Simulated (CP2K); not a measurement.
# IPEA1-xTB run of CH6CuN (Cu(NH3)Me)

Aim: the vertical ionisation energy of CH6CuN (Cu(NH3)Me) at IPEA1-xTB, from 2 runs. The job is set up through an ASE script.

The results are computed with CP2K 2026.2.

1 further run of the same task is left out (set aside as unsound or not needed).

## Step 1: Starting point

CH6CuN: 9 atoms, total charge 0, spin state singlet. As SMILES, `[CH3][Cu]<-[NH3]`. Geometry: a GFN2-xTB relaxation, a rough one for these elements and not checked as a minimum.

Bond lengths: Cu1–N2 1.936 Å, Cu1–C6 1.952 Å, N2–H3 1.018 Å, N2–H4 1.018 Å, N2–H5 1.018 Å, C6–H7 1.094 Å, C6–H8 1.094 Å, C6–H9 1.094 Å. Some angles: N2–Cu1–C6 179.9°, Cu1–N2–H3 109.1°, Cu1–N2–H4 109.1°, Cu1–N2–H5 108.9°, Cu1–C6–H7 113.7°, Cu1–C6–H8 113.7°, Cu1–C6–H9 113.7°, H3–N2–H4 110.0°, H3–N2–H5 109.9°, H4–N2–H5 109.9°.

## Step 2: Energy and forces at IPEA1-xTB

The input, job.py:

```python
import numpy as np
from ase import Atoms
from ase.calculators.cp2k import CP2K

atoms = Atoms(['Cu', 'N', 'H', 'H', 'H', 'C', 'H', 'H', 'H'],
              positions=[(0.001950, 0.001060, 0.043190),
                         (-0.003380, -0.013630, 1.979330),
                         (-0.429650, 0.846980, 2.317280),
                         (0.956080, -0.081280, 2.313990),
                         (-0.539860, -0.816420, 2.302220),
                         (0.003380, 0.013640, -1.909200),
                         (-0.997710, 0.024110, -2.350080),
                         (0.498020, -0.854540, -2.354290),
                         (0.511180, 0.880080, -2.342430)])
atoms.set_cell([10.0, 9.7, 12.7])
atoms.center()
inp = """
&FORCE_EVAL
   METHOD QUICKSTEP
   &DFT
      CHARGE 0
      MULTIPLICITY 1
      &QS
         METHOD XTB
         EPS_DEFAULT 1.0E-10
         &XTB
            GFN_TYPE TBLITE
            &TBLITE
               METHOD IPEA1
            &END TBLITE
            CHECK_ATOMIC_CHARGES F
         &END XTB
      &END QS
      &POISSON
         PERIODIC NONE
         POISSON_SOLVER ANALYTIC
      &END POISSON
      &SCF
         SCF_GUESS ATOMIC
         EPS_SCF 1.0E-06
         MAX_SCF 150
         ADDED_MOS 8
         &DIAGONALIZATION
            ALGORITHM STANDARD
         &END DIAGONALIZATION
         &MIXING
            METHOD DIRECT_P_MIXING
            ALPHA 0.4
         &END MIXING
         &SMEAR ON
            METHOD FERMI_DIRAC
            ELECTRONIC_TEMPERATURE [K] 300
         &END SMEAR
      &END SCF
      &PRINT
         &MOMENTS
            PERIODIC F
            REFERENCE COM
            MAX_MOMENT 1
         &END MOMENTS
         &MO ON
            ENERGIES T
            OCCUPATION_NUMBERS T
            NDIGITS 6
            &EACH
               QS_SCF 0
            &END EACH
            ADD_LAST NUMERIC
         &END MO
         &HIRSHFELD OFF
         &END HIRSHFELD
      &END PRINT
   &END DFT
   &SUBSYS
   &END SUBSYS
&END FORCE_EVAL
"""
calculator = CP2K(command="cp2k.psmp -s", label="run", inp=inp, basis_set=None, basis_set_file=None, potential_file=None, pseudo_potential=None, xc=None, cutoff=None, max_scf=None, charge=None, uks=False,
            force_eval_method=None, print_level="LOW", poisson_solver=None, stress_tensor=False)
atoms.calc = calculator
print("E / eV:", round(atoms.get_potential_energy(), 6))
forces = atoms.get_forces()
print(np.array2string(forces, precision=5, suppress_small=True))
print("largest force / (eV/A): %.4f" % np.linalg.norm(forces, axis=1).max())
```

Started as:

```
OMP_NUM_THREADS=1 python job.py
```

The program printed:

```text
E / eV: -383.451824
[[-0.00387 -0.00129 -0.01481]
 [ 0.01854  0.002   -0.703  ]
 [ 0.15639 -0.31999  0.66774]
 [-0.36492  0.02459  0.6634 ]
 [ 0.18881  0.28408  0.67212]
 [-0.00078  0.00015 -0.34147]
 [-0.14537  0.00389 -0.31146]
 [ 0.07408 -0.12667 -0.31495]
 [ 0.07712  0.13325 -0.31757]]
largest force / (eV/A): 0.7575
```

run.out, shortened:

```text
CP2K| version string:                                       CP2K version 2026.2
[...]
 GLOBAL| Method name                                                        CP2K
[...]
 GLOBAL| Run type                                                   ENERGY_FORCE
[...]
 *** WARNING in qs_kind_types.F:2330 :: Information provided in the input ***
 *** file regarding BASIS for KIND <Cu> will be ignored!                  ***
 *** WARNING in qs_kind_types.F:2330 :: Information provided in the input ***
 *** file regarding BASIS for KIND <N> will be ignored!                   ***
 *** WARNING in qs_kind_types.F:2330 :: Information provided in the input ***
 *** file regarding BASIS for KIND <H> will be ignored!                   ***
 *** WARNING in qs_kind_types.F:2330 :: Information provided in the input ***
 *** file regarding BASIS for KIND <C> will be ignored!                   ***
[...]
                             - Atoms:                                          9
[...]
                             - Spherical basis functions:                     31
[...]
 Number of electrons:                                                         26
[...]
  *** SCF run converged in    14 steps ***
[...]
  Fermi energy:                                                -0.25880246904819
[...]
 TB_DIPOLE| Moment [Debye]         -0.00536982      -0.02255594       3.07210051
 TB_DIPOLE| Derivative [a.u.]       0.00000000       0.00000000       0.00000000
[...]
 ENERGY| Total FORCE_EVAL ( QS ) energy [hartree]            -14.091595851820935
[...]
```

It took 1.1 s on 1 thread of Arm Neoverse V1, shared host.

## Step 3: The doublet cation

The input, job.py:

```python
import numpy as np
from ase import Atoms
from ase.calculators.cp2k import CP2K

atoms = Atoms(['Cu', 'N', 'H', 'H', 'H', 'C', 'H', 'H', 'H'],
              positions=[(0.001950, 0.001060, 0.043190),
                         (-0.003380, -0.013630, 1.979330),
                         (-0.429650, 0.846980, 2.317280),
                         (0.956080, -0.081280, 2.313990),
                         (-0.539860, -0.816420, 2.302220),
                         (0.003380, 0.013640, -1.909200),
                         (-0.997710, 0.024110, -2.350080),
                         (0.498020, -0.854540, -2.354290),
                         (0.511180, 0.880080, -2.342430)])
atoms.set_cell([10.0, 9.7, 12.7])
atoms.center()
inp = """
&FORCE_EVAL
    METHOD QUICKSTEP
    &DFT
        CHARGE 1
        MULTIPLICITY 2
        UNRESTRICTED_KOHN_SHAM T
        &QS
            METHOD XTB
            EPS_DEFAULT 1.0E-10
            &XTB
                GFN_TYPE TBLITE
                &TBLITE
                    METHOD IPEA1
                &END TBLITE
                CHECK_ATOMIC_CHARGES F
            &END XTB
        &END QS
        &POISSON
            PERIODIC NONE
            POISSON_SOLVER ANALYTIC
        &END POISSON
        &SCF
            SCF_GUESS ATOMIC
            EPS_SCF 1.0E-06
            MAX_SCF 150
            ADDED_MOS 8
            &DIAGONALIZATION
                ALGORITHM STANDARD
            &END DIAGONALIZATION
            &MIXING
                METHOD DIRECT_P_MIXING
                ALPHA 0.4
            &END MIXING
        &END SCF
        # extra output
        &PRINT
            &MOMENTS
                PERIODIC F
                REFERENCE COM
                MAX_MOMENT 1
            &END MOMENTS
            &MO ON
                ENERGIES T
                OCCUPATION_NUMBERS T
                NDIGITS 6
                &EACH
                    QS_SCF 0
                &END EACH
                ADD_LAST NUMERIC
            &END MO
            &HIRSHFELD OFF
            &END HIRSHFELD
        &END PRINT
    &END DFT
    &SUBSYS
    &END SUBSYS
&END FORCE_EVAL
"""
calculator = CP2K(command="cp2k.psmp -s", label="job", inp=inp, basis_set=None, basis_set_file=None, potential_file=None, pseudo_potential=None, xc=None, cutoff=None, max_scf=None, charge=None, uks=False,
            force_eval_method=None, print_level="LOW", poisson_solver=None, stress_tensor=False)
atoms.calc = calculator
e = atoms.get_potential_energy()
f = atoms.get_forces()
print(f"energy = {e:.6f} eV")
print("forces (eV/angstrom):")
for s, v in zip(atoms.get_chemical_symbols(), f):
    print(f"{s:2s} {v[0]:10.5f} {v[1]:10.5f} {v[2]:10.5f}")
```

Started as:

```
OMP_NUM_THREADS=1 python job.py
```

The program printed:

```text
energy = -371.575293 eV
forces (eV/angstrom):
Cu   -0.00289    0.00773   -1.32826
N     0.02015    0.00450   -0.97288
H     0.08539   -0.17724    0.76995
H    -0.20606    0.01294    0.76536
H     0.09942    0.14998    0.77209
C    -0.00035    0.00122   -0.50279
H    -0.30682    0.00175    0.16837
H     0.15286   -0.26993    0.16421
H     0.15831    0.26906    0.16395
```

job.out, shortened:

```text
CP2K| version string:                                       CP2K version 2026.2
[...]
 GLOBAL| Method name                                                        CP2K
[...]
 GLOBAL| Run type                                                   ENERGY_FORCE
[...]
 *** WARNING in qs_kind_types.F:2330 :: Information provided in the input ***
 *** file regarding BASIS for KIND <Cu> will be ignored!                  ***
 *** WARNING in qs_kind_types.F:2330 :: Information provided in the input ***
 *** file regarding BASIS for KIND <N> will be ignored!                   ***
 *** WARNING in qs_kind_types.F:2330 :: Information provided in the input ***
 *** file regarding BASIS for KIND <H> will be ignored!                   ***
 *** WARNING in qs_kind_types.F:2330 :: Information provided in the input ***
 *** file regarding BASIS for KIND <C> will be ignored!                   ***
[...]
                             - Atoms:                                          9
[...]
                             - Spherical basis functions:                     31
[...]
 Number of electrons:                                                         13
[...]
  *** SCF run converged in    15 steps ***
[...]
  Fermi energy:                                                -0.53353610174344
[...]
 TB_DIPOLE| Moment [Debye]         -0.00728410      -0.02179688       2.67387728
 TB_DIPOLE| Derivative [a.u.]       0.00000000       0.00000000       0.00000000
[...]
 ENERGY| Total FORCE_EVAL ( QS ) energy [hartree]            -13.655141342026884
[...]
```

It took 1.2 s on 1 thread of Arm Neoverse V1, shared host.

## Step 4: What came out

Level: IPEA1-xTB.

```
                                                 quantity         value
                             singlet CH6CuN: total energy  -14.09160 Eh
singlet CH6CuN: dipole moment (from atomic charges alone)        3.07 D
                              singlet CH6CuN: HOMO energy      -9.50 eV
                              singlet CH6CuN: LUMO energy      -6.15 eV
                            singlet CH6CuN: HOMO–LUMO gap       3.36 eV
                             doublet cation: total energy  -13.65514 Eh
       doublet cation: HOMO energy (highest over α and β)     -14.66 eV
        doublet cation: LUMO energy (lowest over α and β)     -14.38 eV
       vertical ionisation energy (to the doublet cation)     11.877 eV
```

What this shows: The vertical ionisation energy comes to 11.88 eV (1146 kJ/mol). No empirical shift is applied, and without it xTB methods put this difference several eV too high. The dipole (singlet CH6CuN) comes from point charges on the atoms alone, without atomic dipoles, so it is partial.
